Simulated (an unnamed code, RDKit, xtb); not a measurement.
# C4H12AlNO: which of the isomers drawn lies lowest?, part 3 of 3

Which of a sample of isomers of C4H12AlNO is the most stable in the gas at 298.15 K, and what are its properties? The sample is small against all isomers, and the most stable one of this formula need not be in it.

xtb, the unnamed code and PySCF; isolated molecules.

## Step 9: The final energy

Single points at CCSD(T)/def2-SVP + MP2/def2-TZVPP - MP2/def2-SVP on the refined geometries decide the order.

c577b, CCSD(T)/def2-SVP:

input.yaml

```yaml
crystal:
  periodic: [false, false, false]
  atoms:
    - symbol: C
      position_ang: [1.590986, -1.075430, -0.436815]
    - symbol: C
      position_ang: [0.607542, -0.134716, 0.261918]
    - symbol: C
      position_ang: [-3.745315, -0.077853, -1.378769]
    - symbol: C
      position_ang: [-0.299514, 2.801303, -1.964743]
    - symbol: Al
      position_ang: [-1.916258, 0.519295, -1.079771]
    - symbol: "N"
      position_ang: [-0.785478, -0.404773, -0.057514]
    - symbol: O
      position_ang: [-1.401286, 1.966504, -1.813958]
    - symbol: H
      position_ang: [1.493609, -0.994416, -1.531762]
    - symbol: H
      position_ang: [1.393173, -2.125464, -0.162088]
    - symbol: H
      position_ang: [2.634200, -0.846265, -0.161592]
    - symbol: H
      position_ang: [0.776423, -0.184268, 1.355904]
    - symbol: H
      position_ang: [0.839519, 0.904841, -0.025422]
    - symbol: H
      position_ang: [-1.091119, -1.296845, 0.326745]
    - symbol: H
      position_ang: [-3.970251, -1.032536, -0.875930]
    - symbol: H
      position_ang: [-4.466852, 0.672071, -1.012317]
    - symbol: H
      position_ang: [-3.944751, -0.209264, -2.455801]
    - symbol: H
      position_ang: [0.617232, 2.248670, -2.252932]
    - symbol: H
      position_ang: [-0.066471, 3.356329, -1.034393]
    - symbol: H
      position_ang: [-0.490027, 3.552357, -2.753545]
basis:
  gaussian:
    orbitals: def2-SVP
correlation:
  method: ccsd_t
  frozen_orbitals: {O: 1, H: 0, C: 1, Al: 5, "N": 1}
```

Run with:

```bash
dft run input.yaml --threads 4 --pin off --max-ram 7830MiB --events-out events.jsonl --progress --plain --runs-dir runs
```

Log, cut to the lines that bear on the results:

```text
Warning: RAYON_NUM_THREADS=4 ignored (pool sized by the plan → 4); use --threads N
Functional definition: HF
  name "HF"
[...]
1643 factors; integrals over basis functions are off by at most 1.2e-3 eV
[...]
mean field -14407.99367918 eV, -529.4840016211 hartree, gradient 9.8e-7 eV, S^2 0.000000; 0 other end points of the search recorded, 0 dependent functions left out
11 core orbitals not correlated: weight in the atoms' cores, before any rotation towards them, 1.000 or more for the frozen orbitals, at most 0.000 for the correlated occupied ones
reference -14407.99367918 eV, -529.4840016211 hartree; 21, 21 occupied and 130, 130 virtual orbitals, 1643 factors
second order -26.99148979 eV of doubles, -0.00000000 eV of singles
cycle   1  -28.26263402 eV  change    -1.3e0 eV  update   1.1e-1
[...]
cycle   9  -29.12560127 eV  change   -3.6e-6 eV  update   2.4e-5
perturbative correction -0.79149805 eV, -0.0290870170 hartree
Total energy: -14437.91077851 eV, -530.5834347427 hartree
```

It took 57 s on 4 threads of Arm Neoverse V1, shared host; peak memory 1.7 GiB.

## Step 10: c577b at MP2/def2-TZVPP

Changes to input.yaml since step 9:

```diff
@@ -1 +1,4 @@
+basis:
+  gaussian:
+    orbitals: def2-TZVPP
 crystal:
@@ -13,3 +16,3 @@
       position_ang: [-1.916258, 0.519295, -1.079771]
-    - symbol: "N"
+    - symbol: N
       position_ang: [-0.785478, -0.404773, -0.057514]
@@ -41,7 +44,4 @@
       position_ang: [-0.490027, 3.552357, -2.753545]
-basis:
-  gaussian:
-    orbitals: def2-SVP
 correlation:
-  method: ccsd_t
+  method: mp2
   frozen_orbitals: {O: 1, H: 0, C: 1, Al: 5, "N": 1}
```

Run with:

```bash
dft run input.yaml --threads 4 --pin off --max-ram 7830MiB --events-out events.jsonl --progress --plain --runs-dir runs
```

Log, cut to the lines that bear on the results:

```text
Warning: RAYON_NUM_THREADS=4 ignored (pool sized by the plan → 4); use --threads N
[... 2 set-up lines as earlier in the session ...]
[...]
2312 factors; integrals over basis functions are off by at most 1.2e-3 eV
[...]
mean field -14419.30684965 eV, -529.8997529675 hartree, gradient 1.1e-6 eV, S^2 0.000000; 0 other end points of the search recorded, 0 dependent functions left out
11 core orbitals not correlated: weight in the atoms' cores, before any rotation towards them, 1.000 or more for the frozen orbitals, at most 0.000 for the correlated occupied ones
reference -14419.30684965 eV, -529.8997529675 hartree; 21, 21 occupied and 364, 364 virtual orbitals, 2312 factors
second order -33.54755458 eV of doubles, -0.00000000 eV of singles
Total energy: -14452.85440423 eV, -531.1326028589 hartree
```

Wall time 12 s (4 threads of Arm Neoverse V1, shared host); peak memory 1.5 GiB.

## Step 11: c371b at CCSD(T)/def2-SVP

input.yaml

```yaml
crystal:
  periodic: [false, false, false]
  atoms:
    - {symbol: C, position_ang: [-2.648442, 1.110308, -0.187910]}
    - {symbol: C, position_ang: [-1.825760, 0.045937, -0.178699]}
    - {symbol: C, position_ang: [-2.317843, -1.373667, -0.053760]}
    - {symbol: C, position_ang: [1.454206, -1.709819, 1.382151]}
    - {symbol: Al, position_ang: [0.941669, -0.855616, -0.315653]}
    - {symbol: N, position_ang: [2.125749, 0.824332, -0.438155]}
    - {symbol: O, position_ang: [-0.492720, 0.181516, -0.278764]}
    - {symbol: H, position_ang: [-3.728056, 0.982967, -0.104460]}
    - {symbol: H, position_ang: [-2.246261, 2.121491, -0.280324]}
    - {symbol: H, position_ang: [-1.885901, -1.853167, 0.842620]}
    - {symbol: H, position_ang: [-3.412628, -1.427407, 0.019817]}
    - {symbol: H, position_ang: [-1.998954, -1.969085, -0.927872]}
    - {symbol: H, position_ang: [1.225966, -1.584616, -1.707744]}
    - {symbol: H, position_ang: [2.506135, -2.049379, 1.385062]}
    - {symbol: H, position_ang: [1.319819, -1.035053, 2.246877]}
    - {symbol: H, position_ang: [0.840903, -2.605562, 1.585768]}
    - {symbol: H, position_ang: [2.715721, 0.877974, -1.271172]}
    - {symbol: H, position_ang: [2.713680, 0.993315, 0.381088]}
    - {symbol: H, position_ang: [1.426587, 1.573009, -0.489241]}
basis:
  gaussian:
    orbitals: def2-SVP
total_charge: 0
correlation:
  method: ccsd_t
  frozen_orbitals: {O: 1, H: 0, C: 1, Al: 5, "N": 1}
```

Run with:

```bash
dft run input.yaml --threads 4 --pin off --max-ram 7830MiB --events-out events.jsonl --progress --plain --runs-dir runs
```

Log, cut to the lines that bear on the results:

```text
Warning: RAYON_NUM_THREADS=4 ignored (pool sized by the plan → 4); use --threads N
[... 2 set-up lines as earlier in the session ...]
[...]
1640 factors; integrals over basis functions are off by at most 1.6e-3 eV
[...]
mean field -14407.71541073 eV, -529.4737754440 hartree, gradient 1.9e-6 eV, S^2 0.000000; 0 other end points of the search recorded, 0 dependent functions left out
11 core orbitals not correlated: weight in the atoms' cores, before any rotation towards them, 1.000 or more for the frozen orbitals, at most 0.000 for the correlated occupied ones
reference -14407.71541073 eV, -529.4737754440 hartree; 21, 21 occupied and 130, 130 virtual orbitals, 1640 factors
second order -27.07080239 eV of doubles, -0.00000000 eV of singles
cycle   1  -28.28925434 eV  change    -1.2e0 eV  update   1.2e-1
[...]
cycle   9  -29.18890511 eV  change   -7.8e-6 eV  update   3.3e-5
perturbative correction -0.85056222 eV, -0.0312575852 hartree
Total energy: -14437.75487807 eV, -530.5777055072 hartree
```

Wall time 59 s (4 threads of Arm Neoverse V1, shared host); peak memory 1.7 GiB.

## Step 12: Putting it together

Energies in kcal/mol from c577b; G adds the thermal terms to the CCSD(T)/def2-SVP + MP2/def2-TZVPP - MP2/def2-SVP energy. The columns left of the relaxed level are at the tight-binding geometries.

| label | SMILES | spin | GFN2-xTB | HF/STO-3G | r2SCAN-D4/def2-SVP | B3LYP-D3(BJ)/def2-SVP | HF/def2-SVP | MP2/def2-SVP | CCSD(T)/def2-SVP + MP2/def2-TZVPP - MP2/def2-SVP | G | share at equilibrium | T1 |
| --- | --- | --- | --- | --- | --- | --- | --- | --- | --- | --- | --- | --- |
| c577b | CC[NH][Al]([CH3])[O]C | singlet | 0.0 | 0.0 | 0.0 | 0.0 | 0.0 | 0.0 | 0.0 | 0.0 | 98.0 % | 0.011 |
| c371b | C=C(C)[O][Al@H-]([CH3])[NH3+] | singlet | 8.0 | 28.8 | 6.7 | 4.0 | 6.4 | 4.6 | 6.2 | 2.3 | 2.0 % | 0.011 |
| c554c | C[NH][AlH][O]C(C)C | singlet | -20.4 | 9.8 | 5.5 | 4.0 | 3.7 | 3.0 | 5.6 | 6.8 | < 0.1 % | 0.012 |
| c663b | C[O][Al]([CH3])[N](C)C | singlet | 3.0 | 3.0 | 7.5 | 7.3 | 8.5 | 8.4 | 8.8 | 9.8 | < 0.1 % | 0.012 |

Lowest found: c577b, `CC[NH][Al]([CH3])[O]C`, a singlet. Some bond lengths: C1–C2 1.530 Å, C3–Al5 1.947 Å, C2–N6 1.454 Å, Al5–N6 1.783 Å, C4–O7 1.391 Å, Al5–O7 1.703 Å, C1–H8 1.102 Å, C1–H9 1.103 Å, C1–H10 1.103 Å, C2–H11 1.108 Å, C2–H12 1.103 Å, N6–H13 1.018 Å, C3–H14 1.102 Å, C3–H15 1.103 Å, C3–H16 1.103 Å, C4–H17 1.109 Å. Some angles: C1–C2–N6 113.7°, C3–Al5–N6 121.7°, C3–Al5–O7 118.6°, N6–Al5–O7 119.7°, C2–N6–Al5 129.6°, C4–O7–Al5 142.8°, C1–C2–H11 109.0°, C1–C2–H12 109.0°, N6–C2–H11 110.8°, N6–C2–H12 108.6°.

```xyz
19

C     1.5910   -1.0754   -0.4368
C     0.6075   -0.1347    0.2619
C    -3.7453   -0.0779   -1.3788
C    -0.2995    2.8013   -1.9647
Al   -1.9163    0.5193   -1.0798
N    -0.7855   -0.4048   -0.0575
O    -1.4013    1.9665   -1.8140
H     1.4936   -0.9944   -1.5318
H     1.3932   -2.1255   -0.1621
H     2.6342   -0.8463   -0.1616
H     0.7764   -0.1843    1.3559
H     0.8395    0.9048   -0.0254
H    -1.0911   -1.2968    0.3267
H    -3.9703   -1.0325   -0.8759
H    -4.4669    0.6721   -1.0123
H    -3.9448   -0.2093   -2.4558
H     0.6172    2.2487   -2.2529
H    -0.0665    3.3563   -1.0344
H    -0.4900    3.5524   -2.7535
```

## Step 13: Results

What follows sums up all 3 parts.

```
                                 quantity                                                                     value
                   lowest structure found                                            CC[NH][Al]([CH3])[O]C, singlet
                            next finalist          C=C(C)[O][Al@H-]([CH3])[NH3+], singlet, 2.3 kcal/mol higher in G
share at equilibrium, among the finalists                                                                    98.0 %
                                   funnel  39 starts, 30 minima at GFN2-xTB, 14 screening runs, 5 relaxed, 4 ranked
```

In words: The search ends on `CC[NH][Al]([CH3])[O]C`. The margin, 2.3 kcal/mol, is modest. HF/STO-3G, r2SCAN-D4/def2-SVP, B3LYP-D3(BJ)/def2-SVP, HF/def2-SVP and MP2/def2-SVP already put its bonding pattern lowest among the structures in one piece; GFN2-xTB favours the singlet C[NH][AlH][O]C(C)C. 5 minima inside the window were never screened. Lowest found is not proven lowest: the search is finite, and each finalist counts with one conformer. Only 11 drawn patterns were tried, so whole families of isomers are missing, and the result ranks this sample alone. The lowest isomer need not be the one that is made and kept in a bottle, which depends on barriers.
